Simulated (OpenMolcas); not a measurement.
**SiHCl2OF (SMILES O[Si](F)(Cl)Cl) at UHF/ANO-R1 (sfX2C, RICD fitting, scramble 0.25)**

Aim: an energy scan of SiHCl2OF. 

The results are computed with OpenMolcas 26.06.

6 further runs of the same task are left out: 2 that didn't finish, 4 set aside as unsound or not needed. Runs told in other sessions of the task aren't counted.

### 1 The system as given

SiHCl2OF: 6 atoms, total charge 0, spin state singlet. SMILES: `O[Si](F)(Cl)Cl`. The shape is that of a PBE0-D4/def2-TZVP optimisation. This is one conformer, not always the lowest.

Bond lengths: O1–Si2 1.612 Å, Si2–F3 1.579 Å, Si2–Cl4 2.026 Å, Si2–Cl5 2.011 Å, O1–H6 0.959 Å. Angles: O1–Si2–F3 111.1°, O1–Si2–Cl4 111.7°, O1–Si2–Cl5 107.8°, F3–Si2–Cl4 106.6°, F3–Si2–Cl5 108.3°, Cl4–Si2–Cl5 111.3°, Si2–O1–H6 118.9°.

### 2 The energy along one coordinate at UHF/ANO-R1 (sfX2C, RICD fitting, scramble 0.25)

Contents of point1.xyz:

```xyz
6
R = 4.837
O     -1.962230     1.334378     3.862544
Si     0.219500     0.013400    -0.247400
F      1.583200    -0.726700     0.044400
Cl    -0.921300    -1.272900    -1.319600
Cl     0.618000     1.683900    -1.294500
H     -2.404130     0.665178     4.388544
```

Contents of run.inp:

```
&GATEWAY
  Coord
  point1.xyz
  Basis
  ANO-R1
  Group
  NoSym
  RICD

&SEWARD

&SCF
  UHF
  Scramble
  0.25
  PrOrbitals
  0
>>> ForEach K in (1, 2, 3, 4, 5, 6, 7, 8, 9)

&GATEWAY
  Coord
  $CurrDir/point$K.xyz
  Basis
  ANO-R1
  Group
  NoSym
  RICD

&SEWARD

&SCF
  UHF
  PrOrbitals
  0
  FileOrb
  $Project.UhfOrb
>>> EndDo
```

The run is started by

```sh
$ export MOLCAS_MEM=1860
$ pymolcas run.inp > run.log
```

Standard output:

```text
--- Start Module: gateway ---
[...]
--- Stop Module: gateway /rc=_RC_ALL_IS_WELL_ ---
[...]
      Basis functions           87
[...]
       Convergence after  17 Iterations
[...]
::    Total SCF energy                              -1386.5556070421
[...]
       Convergence after   2 Iterations
[...]
::    Total SCF energy                              -1386.5556070423
[...]
--- Start Module: seward ---
[...]
--- Stop Module: seward /rc=_RC_ALL_IS_WELL_ ---
[...]
--- Start Module: scf ---
[...]
       Convergence after   9 Iterations
[...]
::    Total SCF energy                              -1386.6887171984
[...]
      Total spin, S                                    -0.0000000000
[...]
      Total electronic charge=   66.000000
      Total            charge=   -0.000000
[...]
      Dipole Moment (debye):
      Origin of the operator (angstrom)=    0.1327    0.0540   -0.5989
                   X= -1.6280E+00               Y= -6.6618E-01               Z=  1.7054E+00           Total=  2.4500E+00
      Quadrupole Moment (debye*angstrom):
[...]
--- Stop Module: scf /rc=_RC_ALL_IS_WELL_ ---
[...]
```

Wall time 74 s (1 thread of Arm Neoverse V2, shared host); peak memory 0.086 GiB.

The scan, from its lowest point:

| Si2–O1 (Å) | energy (kJ/mol) |
| --- | --- |
| 4.837 | 414.1 |
| 3.869 | 413.4 |
| 3.224 | 412.8 |
| 2.741 | 406.6 |
| 2.338 | 351.7 |
| 2.015 | 171.8 |
| 1.773 | 40.2 |
| 1.612 | 0.0 |
| 1.451 | 64.7 |

### 3 Results

At UHF/ANO-R1 (sfX2C, RICD fitting, scramble 0.25):

| quantity | value |
| --- | --- |
| lowest energy of the scan | -1386.71335 Eh |
